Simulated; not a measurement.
# BeGaH3: a trial structure relaxed, part 2 of 3

Where does this trial cell of BeGaH3 go when cell and atoms are let free?

DFT PBE, scalar-relativistic, plane waves, PAW. Earlier steps stand in the parts before.

**3. Rough relaxation on the coarse mesh**

Changes to input.yaml since step 2:

```diff
@@ -24 +24,6 @@
   eigenvalues: true
+relax:
+  adjacent_minimum: "off"
+  f_tol: 0.04
+  max_steps: 70
+  cell: { stress_tol: 0.4 }
```

Command:

```bash
> dft run input.yaml --threads 1 --pin off --max-ram 2560MiB --backend cpu --events-out ev --progress --plain --runs-dir out
```

The log of the run:

```text
Warning: RAYON_NUM_THREADS=1 ignored (pool sized by the plan → 1); use --threads N
Engine: dft, x86_64-unknown-linux-gnu
Pseudopotentials: kind: paw
Pseudopotential: Be, paw, valence charge 2, recommended cutoff 420 eV (normal), Be.paw
Pseudopotential: Ga, paw, valence charge 13, recommended cutoff 420 eV (normal), Ga.paw
Pseudopotential: H, paw, valence charge 1, recommended cutoff 420 eV (normal), H.paw
Functional definition: PBE
  parameter kappa = 0.804
  parameter beta = 0.06672455060314922
  exchange = pbe_x(kappa = kappa, mu = beta*pi^2/3)
  correlation = pbe_c(beta = beta)
Crystal: 5 atoms, lattice volume = 48.242 Å³
Basis set: ecut = 420 eV, 941 PW (Γ), exchange–correlation on 60×60×60 points (8 copies of the dense FFT grid, shifted against one another)
Bands: 14, of which v1, the nominal top of the filled ones, is band 9 counted from 1 (8 counted from 0)
Symmetry: 8 space group operations
Space group: I4mm (ITA 107), of the structure as read, at distance tolerance 3.6e-5 Å
k-points: 30 of 216 (time reversal used)
Non-local potential: Be, projectors of the file, l = 0: 2, l = 1: 2, l = 2: 1
Non-local potential: Ga, projectors of the file, l = 0: 2, l = 1: 2, l = 2: 3, l = 3: 1
Non-local potential: H, projectors of the file, l = 0: 2, l = 1: 1
PAW form: soft (Blöchl's): semilocal exchange-correlation on the pseudo side does not see the compensation charge
PAW one-centre angular grid: Be, 110 points (default); XC on 64 Gauss nodes
PAW one-centre angular grid: Ga, 590 points (default); XC on 64 Gauss nodes
PAW one-centre angular grid: H, 110 points (default); XC on 64 Gauss nodes
Initial density: superposition of atomic densities (neutral atoms: chi_scale 0, normalization atom), corrected by the library's trained network
Initial wavefunctions: pseudopotential atomic-orbital guess
Functional: x = pbe(κ = 0.804, μ = 0.2195149727645171), c = pbe(β = 0.06672455060314922)
SCF iter   1: F=—  HF=-3918.729028 eV  |F-HF|=—  |Δ(HF+E_count)|=         —  Δρ=5.92e-3  dr2=2.07e-2  ethr=1.77e-3  ⟨swp⟩=5.1  Hψ=2423  notcnv=0
preconditioner: auto → Kerker (q_TF=auto, 2.315 Å⁻¹)  [metal: Δε(μ)=0.032 eV  Ē_g=15.000 eV  σ=0.100 eV  W_gap=0.18  n_scr=14 (ndim 8)  ℏωp=22.7 eV  f_vac=0.000  D(μ)=0.59/eV (n_scr^D=0)]
SCF iter   2: F=—  HF=-3918.725130 eV  |F-HF|=—  |Δ(HF+E_count)|=   3.90e-3  Δρ=2.78e-3  dr2=5.55e-3  ethr=1.15e-4  ⟨swp⟩=1.0  Hψ=660  notcnv=0
SCF iter   3: F=—  HF=-3918.724171 eV  |F-HF|=—  |Δ(HF+E_count)|=   9.59e-4  Δρ=1.09e-3  dr2=6.82e-4  ethr=3.08e-5  ⟨swp⟩=2.1  Hψ=664  notcnv=0
SCF iter   4: F=—  HF=-3918.723970 eV  |F-HF|=—  |Δ(HF+E_count)|=   2.02e-4  Δρ=4.80e-4  dr2=1.16e-4  ethr=3.79e-6  ⟨swp⟩=2.4  Hψ=629  notcnv=0
SCF iter   5: F=—  HF=-3918.723985 eV  |F-HF|=—  |Δ(HF+E_count)|=   1.50e-5  Δρ=1.77e-4  dr2=1.99e-5  ethr=6.43e-7  ⟨swp⟩=2.0  Hψ=547  notcnv=0
SCF iter   6: F=—  HF=-3918.723992 eV  |F-HF|=—  |Δ(HF+E_count)|=   7.59e-6  Δρ=4.30e-5  dr2=9.44e-7  ethr=1.10e-7  ⟨swp⟩=2.8  Hψ=727  notcnv=0
SCF iter   7: F=-3918.723993 eV  HF=-3918.723993 eV  |F-HF|=4.37e-8  |Δ(HF+E_count)|=   6.80e-7  Δρ=1.12e-5  dr2=6.17e-8  ethr=5.56e-10  ⟨swp⟩=5.6  Hψ=1918  notcnv=0
SCF 1 converged in 7 iterations: F = -3918.723993 eV  dr2 = 6.17e-8
relax step   1: F+E_penalty+E_count = -3918.72399287 eV  Δ(F+E_penalty+E_count) = +0.000e0 eV  max|allowed force component| = 1.109e1 eV/Å  Δτ_max = 0.0000 Å  P = +5.011 GPa  Ω = 48.242 Å³  (7 SCF iters, dr2 threshold 1.00e-7 eV, accepted)
Crystal: 5 atoms, lattice volume = 41.800 Å³
Basis set: ecut = 420 eV, 821 PW (Γ), exchange–correlation on 60×60×60 points (8 copies of the dense FFT grid, shifted against one another)
Initial density: handed on by an earlier stage of this run
Initial wavefunctions: those handed on with the density
iter 1 solved again at ethr=6.56e-4 eV; its pass at ethr=3.10e-3 eV (dr2=1.18e-1 eV) is discarded
SCF iter   1: F=—  HF=-3920.471676 eV  |F-HF|=—  |Δ(HF+E_count)|=         —  Δρ=1.83e-2  dr2=1.18e-1  ethr=6.56e-4  ⟨swp⟩=1.0  Hψ=2968  notcnv=0
preconditioner: auto → none  [insulator: Δε(μ)=0.122 eV  Ē_g=15.535 eV  σ=0.100 eV  W_gap=0.59  n_scr=14 (ndim 8)  ℏωp=24.4 eV  f_vac=0.000  D(μ)=0.27/eV (n_scr^D=0)  ε∞_Penn≈3.5]
SCF iter   2: F=—  HF=-3920.442721 eV  |F-HF|=—  |Δ(HF+E_count)|=   2.90e-2  Δρ=6.08e-3  dr2=8.38e-3  ethr=6.56e-4  ⟨swp⟩=2.1  Hψ=623  notcnv=0
SCF iter   3: F=—  HF=-3920.443050 eV  |F-HF|=—  |Δ(HF+E_count)|=   3.29e-4  Δρ=1.97e-3  dr2=8.14e-4  ethr=4.65e-5  ⟨swp⟩=2.0  Hψ=584  notcnv=0
SCF iter   4: F=—  HF=-3920.443049 eV  |F-HF|=—  |Δ(HF+E_count)|=   5.10e-7  Δρ=6.58e-4  dr2=1.02e-4  ethr=4.52e-6  ⟨swp⟩=2.1  Hψ=685  notcnv=0
SCF iter   5: F=—  HF=-3920.443061 eV  |F-HF|=—  |Δ(HF+E_count)|=   1.21e-5  Δρ=1.23e-4  dr2=2.76e-6  ethr=5.68e-7  ⟨swp⟩=2.0  Hψ=676  notcnv=0
SCF iter   6: F=-3920.443063 eV  HF=-3920.443063 eV  |F-HF|=5.67e-8  |Δ(HF+E_count)|=   1.89e-6  Δρ=1.97e-5  dr2=7.71e-8  ethr=2.78e-9  ⟨swp⟩=5.7  Hψ=2052  notcnv=0
SCF 2 converged in 6 iterations: F = -3920.443063 eV  dr2 = 7.71e-8
relax step   2: F+E_penalty+E_count = -3920.44306316 eV  Δ(F+E_penalty+E_count) = -1.719e0 eV  max|allowed force component| = 5.557e0 eV/Å  Δτ_max = 0.1790 Å  P = +5.967 GPa  Ω = 41.800 Å³  energy of the carried Pulay correction = +5.813e-3 eV  (6 SCF iters, dr2 threshold 5.00e-7 eV, accepted)
Crystal: 5 atoms, lattice volume = 38.215 Å³
Basis set: ecut = 420 eV, 757 PW (Γ), exchange–correlation on 60×60×60 points (8 copies of the dense FFT grid, shifted against one another)
iter 1 solved again at ethr=3.85e-4 eV; its pass at ethr=3.10e-3 eV (dr2=6.94e-2 eV) is discarded
SCF iter   1: F=—  HF=-3921.096809 eV  |F-HF|=—  |Δ(HF+E_count)|=         —  Δρ=1.45e-2  dr2=6.92e-2  ethr=3.85e-4  ⟨swp⟩=1.0  Hψ=2996  notcnv=0
preconditioner: auto → none  [insulator: Δε(μ)=0.124 eV  Ē_g=15.978 eV  σ=0.100 eV  W_gap=0.62  n_scr=10 (ndim 8)  ℏωp=25.5 eV  f_vac=0.000  D(μ)=0.45/eV (n_scr^D=0)  ε∞_Penn≈3.5]
SCF iter   2: F=—  HF=-3921.077491 eV  |F-HF|=—  |Δ(HF+E_count)|=   1.93e-2  Δρ=4.69e-3  dr2=4.29e-3  ethr=3.84e-4  ⟨swp⟩=2.3  Hψ=653  notcnv=0
SCF iter   3: F=—  HF=-3921.077679 eV  |F-HF|=—  |Δ(HF+E_count)|=   1.87e-4  Δρ=1.56e-3  dr2=4.42e-4  ethr=2.38e-5  ⟨swp⟩=2.0  Hψ=586  notcnv=0
SCF iter   4: F=—  HF=-3921.077648 eV  |F-HF|=—  |Δ(HF+E_count)|=   3.04e-5  Δρ=6.14e-4  dr2=7.38e-5  ethr=2.46e-6  ⟨swp⟩=2.0  Hψ=688  notcnv=0
SCF iter   5: F=—  HF=-3921.077668 eV  |F-HF|=—  |Δ(HF+E_count)|=   2.02e-5  Δρ=1.14e-4  dr2=2.37e-6  ethr=4.10e-7  ⟨swp⟩=2.5  Hψ=693  notcnv=0
SCF iter   6: F=-3921.077670 eV  HF=-3921.077670 eV  |F-HF|=5.60e-8  |Δ(HF+E_count)|=   1.88e-6  Δρ=1.98e-5  dr2=6.65e-8  ethr=2.78e-9  ⟨swp⟩=6.8  Hψ=2230  notcnv=0
SCF 3 converged in 6 iterations: F = -3921.077670 eV  dr2 = 6.65e-8
relax step   3: F+E_penalty+E_count = -3921.07767038 eV  Δ(F+E_penalty+E_count) = -6.346e-1 eV  max|allowed force component| = 2.389e0 eV/Å  Δτ_max = 0.1388 Å  P = +8.339 GPa  Ω = 38.215 Å³  energy of the carried Pulay correction = +9.426e-3 eV  (6 SCF iters, dr2 threshold 5.00e-7 eV, accepted)
Crystal: 5 atoms, lattice volume = 39.340 Å³
Basis set: ecut = 420 eV, 773 PW (Γ), exchange–correlation on 60×60×60 points (8 copies of the dense FFT grid, shifted against one another)
iter 1 solved again at ethr=3.30e-4 eV; its pass at ethr=3.10e-3 eV (dr2=5.94e-2 eV) is discarded
SCF iter   1: F=—  HF=-3921.353235 eV  |F-HF|=—  |Δ(HF+E_count)|=         —  Δρ=1.12e-2  dr2=5.93e-2  ethr=3.30e-4  ⟨swp⟩=1.0  Hψ=3053  notcnv=0
preconditioner: auto → none  [insulator: Δε(μ)=0.211 eV  Ē_g=16.110 eV  σ=0.100 eV  W_gap=0.81  n_scr=14 (ndim 8)  ℏωp=25.1 eV  f_vac=0.000  D(μ)=0.38/eV (n_scr^D=0)  ε∞_Penn≈3.4]
SCF iter   2: F=—  HF=-3921.334209 eV  |F-HF|=—  |Δ(HF+E_count)|=   1.90e-2  Δρ=3.80e-3  dr2=2.38e-3  ethr=3.29e-4  ⟨swp⟩=2.5  Hψ=739  notcnv=0
SCF iter   3: F=—  HF=-3921.333829 eV  |F-HF|=—  |Δ(HF+E_count)|=   3.80e-4  Δρ=1.69e-3  dr2=5.01e-4  ethr=1.32e-5  ⟨swp⟩=2.0  Hψ=577  notcnv=0
SCF iter   4: F=—  HF=-3921.333774 eV  |F-HF|=—  |Δ(HF+E_count)|=   5.53e-5  Δρ=6.32e-4  dr2=5.57e-5  ethr=2.78e-6  ⟨swp⟩=2.0  Hψ=687  notcnv=0
SCF iter   5: F=—  HF=-3921.333793 eV  |F-HF|=—  |Δ(HF+E_count)|=   1.93e-5  Δρ=9.32e-5  dr2=1.52e-6  ethr=3.10e-7  ⟨swp⟩=2.0  Hψ=689  notcnv=0
SCF iter   6: F=-3921.333794 eV  HF=-3921.333794 eV  |F-HF|=1.12e-8  |Δ(HF+E_count)|=   8.28e-7  Δρ=1.13e-5  dr2=2.53e-8  ethr=2.78e-9  ⟨swp⟩=5.8  Hψ=2128  notcnv=0
SCF 4 converged in 6 iterations: F = -3921.333794 eV  dr2 = 2.53e-8
relax step   4: F+E_penalty+E_count = -3921.33379386 eV  Δ(F+E_penalty+E_count) = -2.561e-1 eV  max|allowed force component| = 9.634e-1 eV/Å  Δτ_max = 0.1277 Å  P = +4.050 GPa  Ω = 39.340 Å³  energy of the carried Pulay correction = +8.261e-3 eV  (6 SCF iters, dr2 threshold 5.00e-7 eV, accepted)
Crystal: 5 atoms, lattice volume = 40.761 Å³
Basis set: ecut = 420 eV, 805 PW (Γ), exchange–correlation on 60×60×60 points (8 copies of the dense FFT grid, shifted against one another)
iter 1 solved again at ethr=2.44e-4 eV; its pass at ethr=3.10e-3 eV (dr2=4.40e-2 eV) is discarded
SCF iter   1: F=—  HF=-3921.442245 eV  |F-HF|=—  |Δ(HF+E_count)|=         —  Δρ=9.59e-3  dr2=4.39e-2  ethr=2.44e-4  ⟨swp⟩=1.0  Hψ=2866  notcnv=0
preconditioner: auto → none  [insulator: Δε(μ)=0.383 eV  Ē_g=15.911 eV  σ=0.100 eV  W_gap=0.69  n_scr=14 (ndim 8)  ℏωp=24.7 eV  f_vac=0.000  D(μ)=1.08/eV (n_scr^D=8)  ε∞_Penn≈3.4]
SCF iter   2: F=—  HF=-3921.429417 eV  |F-HF|=—  |Δ(HF+E_count)|=   1.28e-2  Δρ=3.21e-3  dr2=1.75e-3  ethr=2.44e-4  ⟨swp⟩=2.7  Hψ=780  notcnv=0
SCF iter   3: F=—  HF=-3921.429453 eV  |F-HF|=—  |Δ(HF+E_count)|=   3.64e-5  Δρ=1.43e-3  dr2=4.03e-4  ethr=9.73e-6  ⟨swp⟩=2.0  Hψ=576  notcnv=0
SCF iter   4: F=—  HF=-3921.429504 eV  |F-HF|=—  |Δ(HF+E_count)|=   5.10e-5  Δρ=5.08e-4  dr2=4.73e-5  ethr=2.24e-6  ⟨swp⟩=2.1  Hψ=668  notcnv=0
SCF iter   5: F=—  HF=-3921.429524 eV  |F-HF|=—  |Δ(HF+E_count)|=   1.96e-5  Δρ=5.10e-5  dr2=6.26e-7  ethr=2.63e-7  ⟨swp⟩=2.5  Hψ=692  notcnv=0
SCF iter   6: F=-3921.429524 eV  HF=-3921.429524 eV  |F-HF|=1.28e-8  |Δ(HF+E_count)|=   4.55e-7  Δρ=1.12e-5  dr2=2.02e-8  ethr=2.78e-9  ⟨swp⟩=5.1  Hψ=1922  notcnv=0
SCF 5 converged in 6 iterations: F = -3921.429524 eV  dr2 = 2.02e-8
relax step   5: F+E_penalty+E_count = -3921.42952417 eV  Δ(F+E_penalty+E_count) = -9.573e-2 eV  max|allowed force component| = 6.942e-1 eV/Å  Δτ_max = 0.1050 Å  P = +1.278 GPa  Ω = 40.761 Å³  energy of the carried Pulay correction = +6.830e-3 eV  (6 SCF iters, dr2 threshold 5.00e-7 eV, accepted)
Crystal: 5 atoms, lattice volume = 41.454 Å³
Basis set: ecut = 420 eV, 837 PW (Γ), exchange–correlation on 60×60×60 points (8 copies of the dense FFT grid, shifted against one another)
iter 1 solved again at ethr=3.87e-4 eV; its pass at ethr=3.10e-3 eV (dr2=6.96e-2 eV) is discarded
SCF iter   1: F=—  HF=-3921.482415 eV  |F-HF|=—  |Δ(HF+E_count)|=         —  Δρ=1.24e-2  dr2=6.98e-2  ethr=3.87e-4  ⟨swp⟩=1.0  Hψ=2931  notcnv=0
preconditioner: auto → none  [insulator: Δε(μ)=0.301 eV  Ē_g=15.773 eV  σ=0.100 eV  W_gap=0.50  n_scr=14 (ndim 8)  ℏωp=24.5 eV  f_vac=0.000  D(μ)=1.06/eV (n_scr^D=8)  ε∞_Penn≈3.4]
SCF iter   2: F=—  HF=-3921.460283 eV  |F-HF|=—  |Δ(HF+E_count)|=   2.21e-2  Δρ=4.14e-3  dr2=3.90e-3  ethr=3.87e-4  ⟨swp⟩=2.0  Hψ=648  notcnv=0
SCF iter   3: F=—  HF=-3921.459755 eV  |F-HF|=—  |Δ(HF+E_count)|=   5.28e-4  Δρ=1.55e-3  dr2=4.63e-4  ethr=2.17e-5  ⟨swp⟩=2.2  Hψ=602  notcnv=0
SCF iter   4: F=—  HF=-3921.459635 eV  |F-HF|=—  |Δ(HF+E_count)|=   1.19e-4  Δρ=5.46e-4  dr2=6.45e-5  ethr=2.57e-6  ⟨swp⟩=2.5  Hψ=679  notcnv=0
SCF iter   5: F=—  HF=-3921.459635 eV  |F-HF|=—  |Δ(HF+E_count)|=   2.94e-7  Δρ=1.11e-4  dr2=2.37e-6  ethr=3.58e-7  ⟨swp⟩=2.8  Hψ=719  notcnv=0
SCF iter   6: F=-3921.459636 eV  HF=-3921.459636 eV  |F-HF|=1.40e-8  |Δ(HF+E_count)|=   5.79e-7  Δρ=1.11e-5  dr2=2.15e-8  ethr=2.78e-9  ⟨swp⟩=5.1  Hψ=1982  notcnv=0
SCF 6 converged in 6 iterations: F = -3921.459636 eV  dr2 = 2.15e-8
relax step   6: F+E_penalty+E_count = -3921.45963566 eV  Δ(F+E_penalty+E_count) = -3.011e-2 eV  max|allowed force component| = 1.484e-1 eV/Å  Δτ_max = 0.0931 Å  P = -0.571 GPa  Ω = 41.454 Å³  energy of the carried Pulay correction = +6.150e-3 eV  (6 SCF iters, dr2 threshold 5.00e-7 eV, accepted)
Crystal: 5 atoms, lattice volume = 41.422 Å³
iter 1 solved again at ethr=1.78e-5 eV; its pass at ethr=3.10e-3 eV (dr2=3.20e-3 eV) is discarded
SCF iter   1: F=—  HF=-3921.466724 eV  |F-HF|=—  |Δ(HF+E_count)|=         —  Δρ=2.85e-3  dr2=3.25e-3  ethr=1.78e-5  ⟨swp⟩=1.7  Hψ=2532  notcnv=0
preconditioner: auto → Kerker (q_TF=auto, 2.374 Å⁻¹)  [metal: Δε(μ)=0.051 eV  Ē_g=15.667 eV  σ=0.100 eV  W_gap=0.28  n_scr=14 (ndim 8)  ℏωp=24.5 eV  f_vac=0.000  D(μ)=1.08/eV (n_scr^D=8)]
SCF iter   2: F=—  HF=-3921.466122 eV  |F-HF|=—  |Δ(HF+E_count)|=   6.02e-4  Δρ=1.64e-3  dr2=1.17e-3  ethr=1.78e-5  ⟨swp⟩=1.0  Hψ=420  notcnv=0
SCF iter   3: F=—  HF=-3921.465753 eV  |F-HF|=—  |Δ(HF+E_count)|=   3.68e-4  Δρ=1.95e-4  dr2=1.30e-5  ethr=6.49e-6  ⟨swp⟩=2.7  Hψ=625  notcnv=0
SCF iter   4: F=—  HF=-3921.465753 eV  |F-HF|=—  |Δ(HF+E_count)|=   5.86e-7  Δρ=1.20e-4  dr2=4.42e-6  ethr=7.23e-8  ⟨swp⟩=2.7  Hψ=675  notcnv=0
SCF iter   5: F=-3921.465749 eV  HF=-3921.465749 eV  |F-HF|=1.66e-7  |Δ(HF+E_count)|=   3.39e-6  Δρ=2.46e-5  dr2=1.85e-7  ethr=2.78e-9  ⟨swp⟩=3.4  Hψ=1915  notcnv=0
SCF 7 converged in 5 iterations: F = -3921.465749 eV  dr2 = 1.85e-7
relax step   7: F+E_penalty+E_count = -3921.46574930 eV  Δ(F+E_penalty+E_count) = -6.114e-3 eV  max|allowed force component| = 5.435e-2 eV/Å  Δτ_max = 0.0328 Å  P = -0.405 GPa  Ω = 41.422 Å³  energy of the carried Pulay correction = +6.181e-3 eV  (5 SCF iters, dr2 threshold 5.00e-7 eV, accepted)
Crystal: 5 atoms, lattice volume = 41.310 Å³
iter 1 solved again at ethr=3.56e-6 eV; its pass at ethr=3.10e-3 eV (dr2=6.41e-4 eV) is discarded
SCF iter   1: F=—  HF=-3921.467528 eV  |F-HF|=—  |Δ(HF+E_count)|=         —  Δρ=1.19e-3  dr2=6.94e-4  ethr=3.56e-6  ⟨swp⟩=2.1  Hψ=2801  notcnv=0
preconditioner: auto → Kerker (q_TF=auto, 2.376 Å⁻¹)  [metal: Δε(μ)=0.080 eV  Ē_g=15.674 eV  σ=0.100 eV  W_gap=0.42  n_scr=14 (ndim 8)  ℏωp=24.5 eV  f_vac=0.000  D(μ)=0.84/eV (n_scr^D=0)]
SCF iter   2: F=—  HF=-3921.467402 eV  |F-HF|=—  |Δ(HF+E_count)|=   1.26e-4  Δρ=7.08e-4  dr2=2.53e-4  ethr=3.56e-6  ⟨swp⟩=1.0  Hψ=420  notcnv=0
SCF iter   3: F=—  HF=-3921.467347 eV  |F-HF|=—  |Δ(HF+E_count)|=   5.46e-5  Δρ=2.20e-4  dr2=1.34e-5  ethr=1.40e-6  ⟨swp⟩=2.0  Hψ=641  notcnv=0
SCF iter   4: F=—  HF=-3921.467331 eV  |F-HF|=—  |Δ(HF+E_count)|=   1.66e-5  Δρ=5.92e-5  dr2=1.12e-6  ethr=7.44e-8  ⟨swp⟩=2.0  Hψ=688  notcnv=0
SCF iter   5: F=-3921.467331 eV  HF=-3921.467331 eV  |F-HF|=8.57e-8  |Δ(HF+E_count)|=   1.51e-7  Δρ=1.84e-5  dr2=9.67e-8  ethr=2.78e-9  ⟨swp⟩=5.2  Hψ=2004  notcnv=0
SCF 8 converged in 5 iterations: F = -3921.467331 eV  dr2 = 9.67e-8
relax step   8: F+E_penalty+E_count = -3921.46733086 eV  Δ(F+E_penalty+E_count) = -1.582e-3 eV  max|allowed force component| = 3.819e-2 eV/Å  Δτ_max = 0.0079 Å  P = -0.283 GPa  Ω = 41.310 Å³  energy of the carried Pulay correction = +6.291e-3 eV  (5 SCF iters, dr2 threshold 5.00e-7 eV, accepted)
Basis set: ecut = 420 eV, 837 PW (Γ), exchange–correlation on 54×54×54 points (8 copies of the dense FFT grid, shifted against one another)
Initial wavefunctions: pseudopotential atomic-orbital guess (no wavefunctions were taken with the density)
iter 1 solved again at ethr=9.23e-7 eV; its pass at ethr=3.10e-3 eV (dr2=1.66e-4 eV) is discarded
SCF iter   1: F=—  HF=-3921.462429 eV  |F-HF|=—  |Δ(HF+E_count)|=         —  Δρ=3.75e-4  dr2=7.95e-6  ethr=9.23e-7  ⟨swp⟩=2.0  Hψ=3317  notcnv=0
preconditioner: auto → Kerker (q_TF=auto, 2.376 Å⁻¹)  [metal: Δε(μ)=0.088 eV  Ē_g=15.684 eV  σ=0.100 eV  W_gap=0.46  n_scr=14 (ndim 8)  ℏωp=24.5 eV  f_vac=0.000  D(μ)=0.85/eV (n_scr^D=0)]
SCF iter   2: F=—  HF=-3921.462461 eV  |F-HF|=—  |Δ(HF+E_count)|=   3.18e-5  Δρ=2.47e-4  dr2=6.65e-6  ethr=4.41e-8  ⟨swp⟩=2.0  Hψ=676  notcnv=0
SCF iter   3: F=—  HF=-3921.462471 eV  |F-HF|=—  |Δ(HF+E_count)|=   1.06e-5  Δρ=6.89e-5  dr2=3.68e-7  ethr=3.69e-8  ⟨swp⟩=2.7  Hψ=678  notcnv=0
SCF iter   4: F=—  HF=-3921.462475 eV  |F-HF|=—  |Δ(HF+E_count)|=   3.52e-6  Δρ=8.80e-6  dr2=2.45e-8  ethr=2.04e-9  ⟨swp⟩=2.0  Hψ=693  notcnv=0
SCF iter   5: F=-3921.462475 eV  HF=-3921.462475 eV  |F-HF|=7.09e-10  |Δ(HF+E_count)|=   4.29e-8  Δρ=2.28e-6  dr2=1.13e-9  ethr=1.78e-11  ⟨swp⟩=2.8  Hψ=1613  notcnv=0
SCF 9 converged in 5 iterations: F = -3921.462475 eV  dr2 = 1.13e-9
relax step   9: F+E_penalty+E_count = -3921.46247485 eV  Δ(F+E_penalty+E_count) = +4.856e-3 eV  max|allowed force component| = 3.774e-2 eV/Å  Δτ_max = 0.0000 Å  P = -0.360 GPa  Ω = 41.310 Å³  stress off target by 3.87e-1 GPa  SCF on the basis re-selected at this cell (its energy is not comparable with the rows above)  (5 SCF iters)
basis re-selected at this cell: Δ(F+E_penalty+E_count) = +4.856e-3 eV, ΔP = -0.076 GPa vs the last step (what re-selecting the basis moved, of the pressure what is left beyond the Pulay correction that the steps carried, after the strain that the cell walked since its last selection, with what the two solves' SCF thresholds leave and, on support functions, any second-order correction that the steps lacked; it is no measure of the basis error at this ecutwfc). The dense FFT grid was sized anew with the basis: this SCF ran on 27×27×27 points, the steps before it on 30×30×30, so part of this shift can come from that change (see relax.cell in the input reference). This SCF's stress stands 3.87e-1 GPa from its target on what of the cell is left free (relax.cell.stress_tol is 4.00e-1 GPa) and its largest allowed force component is 3.77e-2 eV/Å (relax.f_tol is 4.00e-2 eV/Å): within both
SCF converged after 5 iterations
Free energy (F): -3921.462475 eV
Harris-Foulkes:  -3921.462475 eV  (|F-HF|=7.09e-10)
Internal energy: -3921.458219 eV  (E = F + TS)
E sigma→0 (E₀):  -3921.460347 eV
Entropy (-TS):   -0.004256 eV (-0.851 meV/atom)
Fermi energy:    6.336274 eV
--- Per-component energies (eV) ---
  E_band       = -79.842125
  E_kinetic    = 173.395352
  E_local      = -2145.656478  (includes V_loc(G=0)·N_el)
  E_nonlocal   = 432.197373
  E_hartree    = 991.768625
  E_xc         = -114.725595
  E_vxc        = -112.184893  (∫ρ·V_xc dr)
  E_paw        = -2047.831252  (= ΣΔE_a)
  E_vpaw       = -411.128090  (= ΣTr[D̂ρ^β])
  E_aug_tail   = -0.003601  (compensation charges beyond the density's cutoff)
  E_ewald      = -1210.602642
  E_smearing   = -0.004256  (= −TS)
  E_closure    = 0.000000  (closes the sum)
  Σ components = -3921.462475   (vs F -3921.462475, Δ=0.00e0)
--- Forces (eV/Å), atoms counted from 1 ---
  atom   1  Be     0.00000000     0.00000000     0.00684223
  atom   2  Ga    -0.00000000     0.00000000    -0.03773738
  atom   3  H      0.00000000     0.00000000     0.00599987
  atom   4  H      0.00000000    -0.00000000     0.00599987
  atom   5  H      0.00000000    -0.00000000     0.01889962
  max |Σ_I F_I| component: 4.21e-6 eV/Å
--- Stress (GPa, compression-positive) ---
       -0.386734       0.000000       0.000000
        0.000000      -0.386734      -0.000000
        0.000000      -0.000000      -0.305220
  P = ⅓ Tr σ = -0.3596 GPa (-3.596 kbar)
--- Band table (eV; the first three rows and the last of 30) ---
  k-point 0: bands = ["-8.8881", "-8.8160", "-8.8045", "-8.7572", "-8.7572", "-5.4618", "4.1961", "4.6902", "8.0481", "8.0481", "9.4001", "10.3235", "12.4849", "12.4849"]
  k-point 1: bands = ["-8.8671", "-8.8188", "-8.8051", "-8.7634", "-8.7492", "-4.9511", "3.2046", "3.5942", "6.5542", "7.4216", "10.2439", "11.3625", "11.9132", "13.1799"]
  k-point 2: bands = ["-8.8412", "-8.8220", "-8.7933", "-8.7766", "-8.7328", "-3.4202", "1.6673", "2.0770", "3.5646", "5.9536", "9.6208", "13.4386", "14.2137", "15.5559"]
  k-point 29: bands = ["-8.9189", "-8.8796", "-8.7904", "-8.7195", "-8.7195", "-2.0321", "-0.1016", "3.2700", "3.6868", "5.1315", "5.1315", "15.0359", "15.8760", "15.8760"]
--- Relaxed structure (8 steps of the walk, 8 accepted, 1 SCFs on fresh bases) ---
  F+E_penalty+E_count = -3921.46247485 eV   max|allowed force component| = 3.774e-2 eV/Å   (the final SCF, on the basis selected at the relaxed cell)
  cell:  # Å, volume = 41.3098 Å³
    - [-1.933384813611922, 1.933384813611922, 2.7628440893131647]
    - [1.933384813611922, -1.933384813611922, 2.7628440893131647]
    - [1.933384813611922, 1.933384813611922, -2.7628440893131647]
  atoms:
    - { symbol: Be, position: [0.8153553684956549, 0.8153553684956549, -2.302020632516437e-18] }
    - { symbol: Ga, position: [0.3940918639698901, 0.39409186396989004, -2.8692898735926123e-17] }
    - { symbol: H, position: [0.31629121037027635, 0.8162912103702763, 0.49999999999999994] }
    - { symbol: H, position: [0.8162912103702763, 0.31629121037027635, 0.49999999999999994] }
    - { symbol: H, position: [0.07370644679390188, 0.0737064467939019, 1.1338880727758677e-17] }
```

Wall time 41 s (1 thread of Intel Xeon at 2.50GHz (Skylake/Cascade Lake), shared host); peak memory 0.36 GiB.

Relaxation path:

| step | E - E(step 1) (eV/cell) | largest force component (eV/Å) | pressure (GPa) | volume (Å³) |
| --- | --- | --- | --- | --- |
| 1 | 0.0000 | 11.0935 | 5.01 | 48.24 |
| 2 | -1.7191 | 5.5567 | 5.97 | 41.80 |
| 3 | -2.3537 | 2.3891 | 8.34 | 38.22 |
| 4 | -2.6098 | 0.9634 | 4.05 | 39.34 |
| 5 | -2.7055 | 0.6942 | 1.28 | 40.76 |
| 6 | -2.7356 | 0.1484 | -0.57 | 41.45 |
| 7 | -2.7418 | 0.0544 | -0.40 | 41.42 |
| 8 | -2.7433 | 0.0382 | -0.28 | 41.31 |
| 9 | -2.7385 | 0.0377 | -0.36 | 41.31 |

Step 1 is the start. Step 9 repeats the geometry before it on a plane-wave basis chosen anew for that cell, so its energy need not be comparable with the rows above.

Lengths and angles in the start's conventional setting:

|  | before | after | change |
| --- | --- | --- | --- |
| a (Å) | 4.036 | 3.867 | -4.2 % |
| b (Å) | 4.036 | 3.867 | -4.2 % |
| c (Å) | 5.924 | 5.526 | -6.7 % |
| volume (Å³/atom) | 9.65 | 8.26 | -14.4 % |
| shortest distance (Å) | 1.638 | 1.428 | -12.8 % |
| space group (0.01 Å) | I4mm | I4mm | same |

The run keeps the 8 symmetry operations of the start, so it could not have lowered the symmetry.

[end of part 2 of 3]
